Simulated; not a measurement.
# Mo2Se3S: band edges up the ladder, part 3 of 4

Aim: the gap, band edges and levels at named points of Mo2Se3S.

DFT PBE+D3(BJ), scalar-relativistic, plane waves, PAW.

**4. Relaxing cell and atoms**

The input, input.yaml:

```yaml
crystal:
  lattice:
    - [6.4854374552, -0.0024375669, 0.0]
    - [-1.6224148612, 2.8101049706, 0.0]
    - [0.0, 0.0, 12.5988843024]
  atoms:
    - { symbol: Mo, position: [0.1617022702, 0.6617022702, 0.2522033051] }
    - { symbol: Mo, position: [0.6686052232, 0.6686052232, 0.2526510272] }
    - { symbol: Mo, position: [0.3382977298, 0.3382977298, 0.7522033051] }
    - { symbol: Mo, position: [0.8313947768, 0.3313947768, 0.7526510272] }
    - { symbol: Se, position: [0.1668850642, 0.6668850642, 0.6194461408] }
    - { symbol: Se, position: [0.6696632067, 0.6696632067, 0.6165652515] }
    - { symbol: Se, position: [0.3331149358, 0.3331149358, 0.1194461408] }
    - { symbol: Se, position: [0.8303367933, 0.3303367933, 0.1165652515] }
    - { symbol: Se, position: [0.1684102891, 0.6684102891, 0.8858406525] }
    - { symbol: S, position: [0.6679736512, 0.6679736512, 0.873293623] }
    - { symbol: Se, position: [0.3315897109, 0.3315897109, 0.3858406525] }
    - { symbol: S, position: [0.8320263488, 0.3320263488, 0.373293623] }
basis:
  ecutwfc: 420
kpoints:
  mp_grid: { grid: [10, 10, 2] }
hamiltonian:
  xc: pbe
  dispersion: d3bj
scf:
  occupations: { method: gaussian, width: 0.02 }
output:
  forces: true
  stress: true
  eigenvalues: true
relax:
  adjacent_minimum: "off"
  f_tol: 0.005
  max_steps: 80
  cell: { stress_tol: 0.05 }
```

Command:

```sh
$ dft run input.yaml --threads 4 --pin off --max-ram 10240MiB --backend cpu --events-out ev --progress --plain --runs-dir out
```

Output:

```text
Warning: RAYON_NUM_THREADS=4 ignored (pool sized by the plan → 4); use --threads N
Engine: dft, aarch64-unknown-linux-gnu
Pseudopotentials: kind: paw
Pseudopotential: Mo, paw, valence charge 14, recommended cutoff 420 eV (normal), Mo.paw
Pseudopotential: Se, paw, valence charge 16, recommended cutoff 420 eV (normal), Se.paw
Pseudopotential: S, paw, valence charge 6, recommended cutoff 420 eV (normal), S.paw
Functional definition: PBE
  parameter kappa = 0.804
  parameter beta = 0.06672455060314922
  exchange = pbe_x(kappa = kappa, mu = beta*pi^2/3)
  correlation = pbe_c(beta = beta)
Crystal: 12 atoms, lattice volume = 229.562 Å³
Basis set: ecut = 420 eV, 4527 PW (Γ), exchange–correlation on 90×48×180 points (8 copies of the dense FFT grid, shifted against one another)
Bands: 99, of which v1, the nominal top of the filled ones, is band 82 counted from 1 (81 counted from 0)
Symmetry: 4 space group operations
Space group: Pmn21 (ITA 31), of the structure as read, at distance tolerance 6.1e-5 Å
k-points: 72 of 200
Non-local potential: Mo, projectors of the file, l = 0: 3, l = 1: 2, l = 2: 2, l = 3: 1
Non-local potential: Se, projectors of the file, l = 0: 2, l = 1: 2, l = 2: 3, l = 3: 1
Non-local potential: S, projectors of the file, l = 0: 2, l = 1: 2, l = 2: 2
PAW form: soft (Blöchl's): semilocal exchange-correlation on the pseudo side does not see the compensation charge
PAW one-centre angular grid: Mo, 590 points (default); XC on 64 Gauss nodes
PAW one-centre angular grid: Se, 590 points (default); XC on 64 Gauss nodes
PAW one-centre angular grid: S, 110 points (default); XC on 64 Gauss nodes
Initial density: superposition of atomic densities (neutral atoms: chi_scale 0, normalization atom), corrected by the library's trained network
Initial wavefunctions: pseudopotential atomic-orbital guess
Functional: x = pbe(κ = 0.804, μ = 0.2195149727645171), c = pbe(β = 0.06672455060314922)
SCF iter   1: F=—  HF=-54456.773253 eV  |F-HF|=—  |Δ(HF+E_count)|=         —  Δρ=5.35e-3  dr2=3.98e-2  ethr=1.77e-3  ⟨swp⟩=6.1  Hψ=24697  notcnv=0  defer=45
preconditioner: auto → Resta (q_TF=auto, 2.580 Å⁻¹)  ε∞=7.5  [insulator: Δε(μ)=0.748 eV  Ē_g=8.146 eV  σ=0.020 eV  W_gap=1.00  n_scr=72 (ndim 8)  ℏωp=20.8 eV  f_vac=0.028  D(μ)=0.00/eV (n_scr^D=0)  ε∞_Penn≈7.5]
SCF iter   2: F=—  HF=-54456.787789 eV  |F-HF|=—  |Δ(HF+E_count)|=   1.45e-2  Δρ=3.10e-3  dr2=9.98e-3  ethr=2.43e-5  ⟨swp⟩=2.0  Hψ=11235  notcnv=0  defer=743
SCF iter   3: F=—  HF=-54456.793162 eV  |F-HF|=—  |Δ(HF+E_count)|=   5.37e-3  Δρ=1.75e-3  dr2=5.29e-3  ethr=6.08e-6  ⟨swp⟩=2.0  Hψ=8803  notcnv=0  defer=743
SCF iter   4: F=—  HF=-54456.795346 eV  |F-HF|=—  |Δ(HF+E_count)|=   2.18e-3  Δρ=6.06e-4  dr2=1.72e-3  ethr=3.23e-6  ⟨swp⟩=2.0  Hψ=8835  notcnv=0  defer=743
SCF iter   5: F=—  HF=-54456.795261 eV  |F-HF|=—  |Δ(HF+E_count)|=   8.57e-5  Δρ=1.39e-4  dr2=3.96e-5  ethr=1.05e-6  ⟨swp⟩=2.0  Hψ=7931  notcnv=0  defer=743
SCF iter   6: F=—  HF=-54456.795193 eV  |F-HF|=—  |Δ(HF+E_count)|=   6.77e-5  Δρ=4.27e-5  dr2=4.92e-6  ethr=2.42e-8  ⟨swp⟩=2.0  Hψ=9114  notcnv=0  defer=743
SCF iter   7: F=—  HF=-54456.795195 eV  |F-HF|=—  |Δ(HF+E_count)|=   2.45e-6  Δρ=1.06e-5  dr2=3.93e-7  ethr=3.00e-9  ⟨swp⟩=2.0  Hψ=8960  notcnv=0  defer=743
SCF iter   8: F=-54456.795196 eV  HF=-54456.795196 eV  |F-HF|=2.22e-8  |Δ(HF+E_count)|=   1.93e-7  Δρ=4.40e-6  dr2=7.04e-8  ethr=6.10e-11  ⟨swp⟩=10.0  Hψ=31760  notcnv=0
SCF 1 converged in 8 iterations: F = -54456.795196 eV  dr2 = 7.04e-8
relax step   1: F+E_penalty+E_count = -54456.79519555 eV  Δ(F+E_penalty+E_count) = +0.000e0 eV  max|allowed force component| = 7.457e-3 eV/Å  Δτ_max = 0.0000 Å  P = -0.014 GPa  Ω = 229.562 Å³  (8 SCF iters, dr2 threshold 1.00e-7 eV, accepted)
Crystal: 12 atoms, lattice volume = 229.727 Å³
Initial density: handed on by an earlier stage of this run
Initial wavefunctions: those handed on with the density
iter 1 solved again at ethr=2.78e-7 eV; its pass at ethr=3.10e-3 eV (dr2=4.56e-4 eV) is discarded
SCF iter   1: F=—  HF=-54456.795289 eV  |F-HF|=—  |Δ(HF+E_count)|=         —  Δρ=6.33e-4  dr2=4.78e-4  ethr=2.78e-7  ⟨swp⟩=2.8  Hψ=26266  notcnv=0
preconditioner: auto → Resta (q_TF=auto, 2.579 Å⁻¹)  ε∞=7.5  [insulator: Δε(μ)=0.751 eV  Ē_g=8.137 eV  σ=0.020 eV  W_gap=1.00  n_scr=72 (ndim 8)  ℏωp=20.8 eV  f_vac=0.027  D(μ)=0.00/eV (n_scr^D=0)  ε∞_Penn≈7.5]
SCF iter   2: F=—  HF=-54456.795250 eV  |F-HF|=—  |Δ(HF+E_count)|=   3.90e-5  Δρ=3.65e-4  dr2=1.60e-4  ethr=2.78e-7  ⟨swp⟩=1.0  Hψ=7128  notcnv=0
SCF iter   3: F=—  HF=-54456.795251 eV  |F-HF|=—  |Δ(HF+E_count)|=   1.34e-6  Δρ=1.52e-4  dr2=1.33e-4  ethr=9.75e-8  ⟨swp⟩=3.0  Hψ=12768  notcnv=0
SCF iter   4: F=—  HF=-54456.795232 eV  |F-HF|=—  |Δ(HF+E_count)|=   1.94e-5  Δρ=3.04e-5  dr2=1.91e-6  ethr=8.08e-8  ⟨swp⟩=1.3  Hψ=7173  notcnv=0
SCF iter   5: F=—  HF=-54456.795144 eV  |F-HF|=—  |Δ(HF+E_count)|=   8.75e-5  Δρ=1.33e-5  dr2=6.89e-7  ethr=1.17e-9  ⟨swp⟩=2.0  Hψ=12744  notcnv=0
SCF iter   6: F=—  HF=-54456.795144 eV  |F-HF|=—  |Δ(HF+E_count)|=   1.07e-7  Δρ=5.78e-6  dr2=6.61e-8  ethr=4.20e-10  ⟨swp⟩=2.0  Hψ=12443  notcnv=0
SCF iter   7: F=—  HF=-54456.795144 eV  |F-HF|=—  |Δ(HF+E_count)|=   2.29e-8  Δρ=2.34e-6  dr2=2.82e-8  ethr=4.03e-11  ⟨swp⟩=2.0  Hψ=12744  notcnv=0
SCF iter   8: F=-54456.795144 eV  HF=-54456.795144 eV  |F-HF|=3.49e-10  |Δ(HF+E_count)|=   7.79e-9  Δρ=1.06e-6  dr2=3.44e-9  ethr=2.12e-12  ⟨swp⟩=3.0  Hψ=24343  notcnv=0
SCF 2 converged in 8 iterations: F = -54456.795144 eV  dr2 = 3.44e-9
relax step   2: F+E_penalty+E_count = -54456.79514393 eV  Δ(F+E_penalty+E_count) = +5.163e-5 eV  max|allowed force component| = 5.641e-3 eV/Å  Δτ_max = 0.0074 Å  P = +0.003 GPa  Ω = 229.727 Å³  energy of the carried Pulay correction = -2.220e-5 eV  (8 SCF iters, dr2 threshold 3.48e-9 eV, rejected (line search))
Crystal: 12 atoms, lattice volume = 229.592 Å³
iter 1 solved again at ethr=1.08e-7 eV; its pass at ethr=3.10e-3 eV (dr2=1.77e-4 eV) is discarded
SCF iter   1: F=—  HF=-54456.795322 eV  |F-HF|=—  |Δ(HF+E_count)|=         —  Δρ=3.86e-4  dr2=1.86e-4  ethr=1.08e-7  ⟨swp⟩=3.3  Hψ=29311  notcnv=0
preconditioner: auto → Resta (q_TF=auto, 2.580 Å⁻¹)  ε∞=7.5  [insulator: Δε(μ)=0.748 eV  Ē_g=8.138 eV  σ=0.020 eV  W_gap=1.00  n_scr=72 (ndim 8)  ℏωp=20.8 eV  f_vac=0.026  D(μ)=0.00/eV (n_scr^D=0)  ε∞_Penn≈7.5]
SCF iter   2: F=—  HF=-54456.795310 eV  |F-HF|=—  |Δ(HF+E_count)|=   1.21e-5  Δρ=2.25e-4  dr2=6.35e-5  ethr=1.08e-7  ⟨swp⟩=1.0  Hψ=7128  notcnv=0
SCF iter   3: F=—  HF=-54456.795243 eV  |F-HF|=—  |Δ(HF+E_count)|=   6.70e-5  Δρ=1.04e-4  dr2=6.22e-5  ethr=3.87e-8  ⟨swp⟩=2.0  Hψ=9473  notcnv=0
SCF iter   4: F=—  HF=-54456.795235 eV  |F-HF|=—  |Δ(HF+E_count)|=   8.33e-6  Δρ=1.82e-5  dr2=9.81e-7  ethr=3.79e-8  ⟨swp⟩=1.3  Hψ=7219  notcnv=0
SCF iter   5: F=—  HF=-54456.795211 eV  |F-HF|=—  |Δ(HF+E_count)|=   2.32e-5  Δρ=8.85e-6  dr2=3.64e-7  ethr=5.98e-10  ⟨swp⟩=2.0  Hψ=9250  notcnv=0
SCF iter   6: F=—  HF=-54456.795211 eV  |F-HF|=—  |Δ(HF+E_count)|=   3.70e-8  Δρ=2.36e-6  dr2=3.31e-8  ethr=2.22e-10  ⟨swp⟩=2.2  Hψ=9118  notcnv=0
SCF iter   7: F=—  HF=-54456.795211 eV  |F-HF|=—  |Δ(HF+E_count)|=   6.13e-9  Δρ=9.68e-7  dr2=3.92e-9  ethr=2.02e-11  ⟨swp⟩=2.0  Hψ=9708  notcnv=0
SCF iter   8: F=—  HF=-54456.795211 eV  |F-HF|=—  |Δ(HF+E_count)|=   2.15e-9  Δρ=4.13e-7  dr2=7.32e-10  ethr=2.39e-12  ⟨swp⟩=2.0  Hψ=12734  notcnv=0
SCF iter   9: F=-54456.795211 eV  HF=-54456.795211 eV  |F-HF|=7.28e-11  |Δ(HF+E_count)|=  2.84e-10  Δρ=1.73e-7  dr2=8.17e-11  ethr=1.00e-12  ⟨swp⟩=3.0  Hψ=31070  notcnv=0
SCF 3 converged in 9 iterations: F = -54456.795211 eV  dr2 = 8.17e-11
relax step   3: F+E_penalty+E_count = -54456.79521145 eV  Δ(F+E_penalty+E_count) = -1.589e-5 eV  max|allowed force component| = 5.346e-4 eV/Å  Δτ_max = 0.0029 Å  P = +0.005 GPa  Ω = 229.592 Å³  energy of the carried Pulay correction = -4.111e-6 eV  (9 SCF iters, accepted)
Initial wavefunctions: pseudopotential atomic-orbital guess (no wavefunctions were taken with the density)
iter 1 solved again at ethr=5.58e-8 eV; its pass at ethr=3.10e-3 eV (dr2=9.15e-5 eV) is discarded
SCF iter   1: F=—  HF=-54456.795301 eV  |F-HF|=—  |Δ(HF+E_count)|=         —  Δρ=7.06e-7  dr2=1.28e-9  ethr=5.58e-8  ⟨swp⟩=4.0  Hψ=46568  notcnv=0
eigensolver tolerance schedule: the retry pair's looser diagonalisation over-reported the residual by 71348.43 of it (diagonalisation noise at an unbounded share of the residual, at the tolerance the schedule requests for it); recorded, not acted on — ethr = c·dr2/N_el stays at c = 1.0e-1
SCF iter   2: F=—  HF=-54456.795214 eV  |F-HF|=—  |Δ(HF+E_count)|=   8.69e-5  Δρ=3.48e-7  dr2=3.52e-10  ethr=1.00e-12  ⟨swp⟩=3.9  Hψ=18259  notcnv=0
SCF iter   3: F=—  HF=-54456.795214 eV  |F-HF|=—  |Δ(HF+E_count)|=  2.91e-11  Δρ=2.36e-7  dr2=1.82e-10  ethr=1.00e-12  ⟨swp⟩=5.7  Hψ=25081  notcnv=0
SCF iter   4: F=-54456.795214 eV  HF=-54456.795214 eV  |F-HF|=5.82e-11  |Δ(HF+E_count)|=  2.18e-11  Δρ=1.42e-7  dr2=8.26e-11  ethr=1.00e-12  ⟨swp⟩=4.0  Hψ=20812  notcnv=0
SCF 4 converged in 4 iterations: F = -54456.795214 eV  dr2 = 8.26e-11
relax step   4: F+E_penalty+E_count = -54456.79521428 eV  Δ(F+E_penalty+E_count) = -2.836e-6 eV  max|allowed force component| = 5.337e-4 eV/Å  Δτ_max = 0.0000 Å  P = +0.005 GPa  Ω = 229.592 Å³  stress off target by 9.89e-3 GPa  SCF on the basis re-selected at this cell (its energy is not comparable with the rows above)  (4 SCF iters)
basis re-selected at this cell: Δ(F+E_penalty+E_count) = -2.836e-6 eV, ΔP = +0.000 GPa vs the last step (what re-selecting the basis moved, of the pressure what is left beyond the Pulay correction that the steps carried, after the strain that the cell walked since its last selection, with what the two solves' SCF thresholds leave and, on support functions, any second-order correction that the steps lacked; it is no measure of the basis error at this ecutwfc). This SCF's stress stands 9.89e-3 GPa from its target on what of the cell is left free (relax.cell.stress_tol is 5.00e-2 GPa) and its largest allowed force component is 5.34e-4 eV/Å (relax.f_tol is 5.00e-3 eV/Å): within both
SCF converged after 4 iterations
Free energy (F): -54456.795214 eV
Harris-Foulkes:  -54456.795214 eV  (|F-HF|=5.82e-11)
Internal energy: -54456.795214 eV  (E = F + TS)
E sigma→0 (E₀):  -54456.795214 eV
Fermi energy:    12.916496 eV
--- Per-component energies (eV) ---
  E_band       = -2550.399219
  E_kinetic    = 2698.689310
  E_local      = -19889.773572  (includes V_loc(G=0)·N_el)
  E_nonlocal   = -2944.539091
  E_hartree    = 9272.909835
  E_xc         = -1559.124441
  E_vxc        = -1687.889723  (∫ρ·V_xc dr)
  E_paw        = -25473.927100  (= ΣΔE_a)
  E_vpaw       = 727.297872  (= ΣTr[D̂ρ^β])
  E_aug_tail   = -0.003420  (compensation charges beyond the density's cutoff)
  E_ewald      = -16555.400345
  E_disp       = -5.626390  (pairwise vdW)
  E_smearing   = -0.000000  (= −TS)
  E_closure    = 0.000000  (closes the sum)
  Σ components = -54456.795214   (vs F -54456.795214, Δ=0.00e0)
--- Forces (eV/Å), atoms counted from 1 ---
  atom   1  Mo     0.00002994     0.00001728    -0.00016255
  atom   2  Mo     0.00037878     0.00021869     0.00031959
  atom   3  Mo    -0.00002994    -0.00001728    -0.00016255
  atom   4  Mo    -0.00037878    -0.00021869     0.00031959
  atom   5  Se     0.00023692     0.00013679     0.00053364
  atom   6  Se    -0.00002545    -0.00001469    -0.00013679
  atom   7  Se    -0.00023692    -0.00013679     0.00053364
  atom   8  Se     0.00002545     0.00001469    -0.00013679
  atom   9  Se     0.00015482     0.00008939    -0.00041811
  atom  10  S      0.00009588     0.00005535    -0.00013630
  atom  11  Se    -0.00015482    -0.00008939    -0.00041811
  atom  12  S     -0.00009588    -0.00005535    -0.00013630
  max |Σ_I F_I| component: 1.04e-6 eV/Å
--- Stress (GPa, compression-positive) ---
        0.007452      -0.001409       0.000000
       -0.001409       0.009080      -0.000000
        0.000000      -0.000000      -0.000829
  P = ⅓ Tr σ = 0.0052 GPa (0.052 kbar)
--- Band table (eV; the first three rows and the last of 72) ---
  k-point 0: bands = ["-48.7489", "-48.7489", "-48.7055", "-48.7055", "-35.3526", "-35.3526", "-35.3501", "-35.3501", "-35.3382", "-35.3382", "-35.3354", "-35.3354", "-35.3164", "-35.3164", "-35.3126", "-35.3126", "-35.3039", "-35.3039", "-35.3013", "-35.3013", "-35.2980", "-35.2979", "-35.2868", "-35.2868", "-35.2734", "-35.2734", "-35.2710", "-35.2710", "-35.2449", "-35.2449", "-35.2411", "-35.2411", "-35.2287", "-35.2287", "-23.0050", "-23.0049", "-22.9101", "-22.9100", "-22.8396", "-22.8396", "-22.7780", "-22.7780", "-22.6955", "-22.6955", "-22.6864", "-22.6864", "-2.4666", "-2.1163", "-1.4687", "-0.9300", "-0.4577", "-0.3394", "-0.2602", "-0.1609", "5.8311", "6.0230", "6.3985", "6.9518", "7.0895", "7.1678", "7.6713", "8.4695", "8.9377", "8.9929", "9.0785", "9.7546", "9.7853", "9.8580", "9.8660", "9.9006", "10.2197", "10.8407", "10.8556", "10.8757", "10.9322", "11.2130", "11.2565", "11.3245", "11.4108", "11.5938", "11.8071", "12.5425", "14.1125", "14.1657", "14.3553", "14.7361", "14.8337", "14.9187", "14.9196", "14.9642", "15.1083", "15.1172", "15.2517", "15.3320", "15.3643", "15.8949", "16.4842", "16.4844", "17.5680"]
  k-point 1: bands = ["-48.7489", "-48.7489", "-48.7055", "-48.7055", "-35.3526", "-35.3526", "-35.3501", "-35.3501", "-35.3382", "-35.3382", "-35.3354", "-35.3354", "-35.3164", "-35.3164", "-35.3126", "-35.3126", "-35.3039", "-35.3039", "-35.3013", "-35.3013", "-35.2979", "-35.2979", "-35.2868", "-35.2868", "-35.2734", "-35.2734", "-35.2710", "-35.2710", "-35.2449", "-35.2449", "-35.2411", "-35.2411", "-35.2287", "-35.2287", "-23.0050", "-23.0050", "-22.9100", "-22.9100", "-22.8396", "-22.8396", "-22.7780", "-22.7780", "-22.6955", "-22.6955", "-22.6864", "-22.6864", "-2.3296", "-2.3296", "-1.1651", "-1.1651", "-0.4127", "-0.4127", "-0.1951", "-0.1951", "6.1889", "6.1889", "6.3351", "6.3351", "7.0068", "7.0068", "8.1404", "8.1404", "9.0346", "9.0346", "9.7817", "9.7817", "9.8602", "9.8602", "9.9142", "9.9142", "10.1489", "10.1489", "10.8614", "10.8614", "10.9013", "10.9013", "11.3177", "11.3177", "11.4555", "11.4555", "12.3577", "12.3577", "14.1351", "14.1351", "14.5610", "14.5610", "14.8785", "14.8785", "14.9271", "14.9271", "15.2263", "15.2263", "15.2320", "15.2320", "15.7268", "15.7268", "16.1892", "16.1892", "17.9171"]
  k-point 2: bands = ["-48.7466", "-48.7466", "-48.7050", "-48.7050", "-35.3522", "-35.3522", "-35.3501", "-35.3501", "-35.3378", "-35.3378", "-35.3356", "-35.3356", "-35.3164", "-35.3164", "-35.3127", "-35.3127", "-35.3040", "-35.3040", "-35.3014", "-35.3013", "-35.2978", "-35.2978", "-35.2868", "-35.2867", "-35.2730", "-35.2730", "-35.2711", "-35.2711", "-35.2450", "-35.2450", "-35.2411", "-35.2411", "-35.2286", "-35.2286", "-22.9893", "-22.9893", "-22.9039", "-22.9038", "-22.8395", "-22.8394", "-22.7956", "-22.7956", "-22.7180", "-22.7180", "-22.6993", "-22.6993", "-2.3211", "-1.9753", "-1.3816", "-0.8640", "-0.4762", "-0.3475", "-0.2662", "-0.1474", "6.0009", "6.2449", "6.5962", "7.0458", "7.1624", "7.2592", "7.7528", "8.5196", "8.7385", "8.8344", "8.9782", "9.4956", "9.5295", "9.8364", "9.9266", "9.9948", "10.2985", "10.3439", "10.3944", "10.5715", "10.6995", "10.7373", "10.9227", "11.3269", "11.5482", "11.7121", "11.9540", "12.2760", "13.9873", "14.2373", "14.4038", "14.6521", "14.6905", "14.7290", "14.7659", "14.8187", "14.8487", "14.9762", "15.1740", "15.2255", "15.2537", "15.5599", "16.0481", "16.6609", "17.8625"]
  k-point 71: bands = ["-48.7287", "-48.7287", "-48.6969", "-48.6969", "-35.3508", "-35.3508", "-35.3489", "-35.3489", "-35.3370", "-35.3370", "-35.3341", "-35.3341", "-35.3164", "-35.3164", "-35.3137", "-35.3137", "-35.3050", "-35.3050", "-35.3014", "-35.3014", "-35.2964", "-35.2964", "-35.2859", "-35.2859", "-35.2722", "-35.2722", "-35.2693", "-35.2693", "-35.2460", "-35.2460", "-35.2412", "-35.2412", "-35.2277", "-35.2277", "-22.9797", "-22.9797", "-22.9140", "-22.9140", "-22.8558", "-22.8558", "-22.8337", "-22.8337", "-22.8293", "-22.8293", "-22.8152", "-22.8152", "-0.4724", "-0.4724", "-0.4495", "-0.4495", "-0.2057", "-0.2057", "-0.1539", "-0.1539", "6.8968", "6.8968", "6.9302", "6.9302", "7.2007", "7.2007", "7.3121", "7.3121", "8.1029", "8.1029", "8.2471", "8.2471", "8.8621", "8.8621", "9.0058", "9.0058", "9.1487", "9.1487", "9.3969", "9.3969", "10.2874", "10.2874", "10.3379", "10.3379", "11.5718", "11.5718", "11.6546", "11.6546", "13.8644", "13.8644", "14.0198", "14.0198", "14.4592", "14.4592", "14.6129", "14.6129", "15.0142", "15.0142", "15.0313", "15.0313", "16.2961", "16.2961", "16.5137", "16.5137", "19.1179"]
--- Relaxed structure (3 steps of the walk, 2 accepted, 1 SCFs on fresh bases) ---
  F+E_penalty+E_count = -54456.79521428 eV   max|allowed force component| = 5.337e-4 eV/Å   (the final SCF, on the basis selected at the relaxed cell)
  cell:  # Å, volume = 229.5923 Å³
    - [6.4852495345870205, -0.0020249467979054753, -4.791930343411903e-39]
    - [-1.622189211301499, 2.8097141334982485, 5.5242903246712946e-36]
    - [0.0, 2.4767720559072255e-35, 12.602213952526766]
  atoms:
    - { symbol: Mo, position: [0.1621785463084337, 0.6621785463084335, 0.25220138534660436] }
    - { symbol: Mo, position: [0.6690187709694251, 0.669018770969425, 0.2526599165883196] }
    - { symbol: Mo, position: [0.3378214536915663, 0.3378214536915662, 0.7522013853466044] }
    - { symbol: Mo, position: [0.8309812290305749, 0.3309812290305749, 0.7526599165883198] }
    - { symbol: Se, position: [0.16644730701802685, 0.6664473070180268, 0.6194605550166693] }
    - { symbol: Se, position: [0.6691732947529224, 0.6691732947529225, 0.6166269879438985] }
    - { symbol: Se, position: [0.3335526929819731, 0.3335526929819731, 0.11946055501666912] }
    - { symbol: Se, position: [0.8308267052470776, 0.33082670524707747, 0.11662698794389845] }
    - { symbol: Se, position: [0.1679154394330357, 0.6679154394330356, 0.8858179501125923] }
    - { symbol: S, position: [0.6675158854513404, 0.6675158854513402, 0.8732332050919163] }
    - { symbol: Se, position: [0.33208456056696434, 0.3320845605669642, 0.38581795011259234] }
    - { symbol: S, position: [0.8324841145486598, 0.3324841145486596, 0.3732332050919162] }
```

Wall time 4.1 min (4 threads of Arm Neoverse V1, shared host); peak memory 1.4 GiB.

Step by step:

```csv
step,E - E(step 1) (eV/cell),largest force component (eV/Å),pressure (GPa),volume (Å³)
1,0.0000,0.0075,-0.01,229.56
2,0.0001,0.0056,0.00,229.73
3,0.0000,0.0005,0.01,229.59
4,0.0000,0.0005,0.01,229.59
```

Step 1 is the start. Step 4 repeats the geometry before it on a plane-wave basis chosen anew for that cell, so its energy need not be comparable with the rows above. Step 2 was tried and not accepted.

|  | before | after | change |
| --- | --- | --- | --- |
| a (Å) | 6.485 | 6.485 | 0.0 % |
| b (Å) | 3.245 | 3.244 | 0.0 % |
| c (Å) | 12.599 | 12.602 | 0.0 % |
| volume (Å³/atom) | 19.13 | 19.13 | 0.0 % |
| shortest distance (Å) | 2.399 | 2.399 | 0.0 % |
| space group (0.01 Å) | Pmn2_1 | Pmn2_1 | same |

Forces and stress were held to the start's 4 operations: a distortion of lower symmetry was not tested.

(Part 3 of 4 ends here.)
